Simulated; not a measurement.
Runs of the program on PtSe. The structure is cubic, space group F-43m (No. 216). The conventional cell has a = 6.075 Å, b = 6.075 Å, c = 6.075 Å, α = 90.00°, β = 90.00°, γ = 90.00°. Pt (site symmetry -43m) is surrounded by 4 Se at 2.63 Å. Se (site symmetry -43m) has 4 Pt at 2.63 Å as nearest neighbours. The cell comes from a database or a generator and needn't be the stable form of this composition.

```csv
task,level,spin,cell,points for each segment of the path,gap on the mesh (eV),pressure (GPa),relaxed volume (Å³/atom)
relaxation of cell and atoms,HF,off,relaxed,-,none,0.0,23.32
band structure,HSEsol,off,as given,4,none,-15.7,-
relaxation of cell and atoms,B3LYP,off,relaxed,-,none,0.0,23.56
single point,PBE0,"SOC, no magnetisation",as given,-,none,-13.6,-
relaxation of cell and atoms,HSE06,off,relaxed,-,none,0.0,22.25
relaxation of cell and atoms,PBEsol0,off,relaxed,-,none,0.0,21.62
single point,PBEsol0,off,as given,-,none,-16.0,-
single point,PBE0,off,as given,-,none,(b),-
band structure,HSE03,off,as given,4,none,-13.3,-
band structure,HSE06,off,as given,4,none,-13.6,-
single point,HSE06,"SOC, no magnetisation",as given,-,none,(a),-
relaxation of cell and atoms,HSEsol,off,relaxed,-,none,0.0,21.68
```

Alike in all rows: potentials or basis built-in PAW; k mesh 4 × 4 × 4; cutoff (eV) 420; smearing fermi-dirac 0.05 eV; the mesh is coarse, so values aren't converged.

**Question.** Estimate the missing entries.

**Answer.** (a) -13.4; (b) -13.7.

Caveats: all runs use coarse meshes; the PAW data sets come from PBE, with cores solved anew for the run's functional, which leaves a small shift of forces and pressure; the thresholds are loose for stress (some runs); the volume moved by over 15 % (some runs); the plane-wave basis is chosen anew once the cell has moved, so the energies of steps on either side of that aren't comparable (some runs); spin-orbit coupling is left out, which moves the levels of the heavy elements (some runs); so large a pressure means that the cell lies far from this level's equilibrium, or that cutoff or potentials fall short (some runs).

A k mesh can miss the band edges, and rows without SOC leave out spin-orbit coupling on Pt, Se.

A gap of «none» marks a metal or a gap under the smearing width.

Time and hardware: 12 timed runs behind this (inputs of 2 atoms) needed 12 to 87 s of wall time each (median 39 s), on 2 threads of AMD EPYC 7R13 (Zen 3) or Arm Neoverse V2, plus one NVIDIA H100 GPU for 10 of the runs. For example: PBE0 single point, 12 s on 2 threads; HSE03 band structure, 22 s on one NVIDIA H100 GPU, with 2 threads; HSE06 band structure, 36 s on one NVIDIA H100 GPU, with 2 threads; HSEsol cell relaxation, 49 s on one NVIDIA H100 GPU, with 2 threads; B3LYP cell relaxation, 60 s on one NVIDIA H100 GPU, with 2 threads; PBE0 single point with spin-orbit coupling, 87 s on 2 threads. The times give a sense of scale, and aren't a controlled comparison. The hosts were shared with other jobs. The program was a development build.
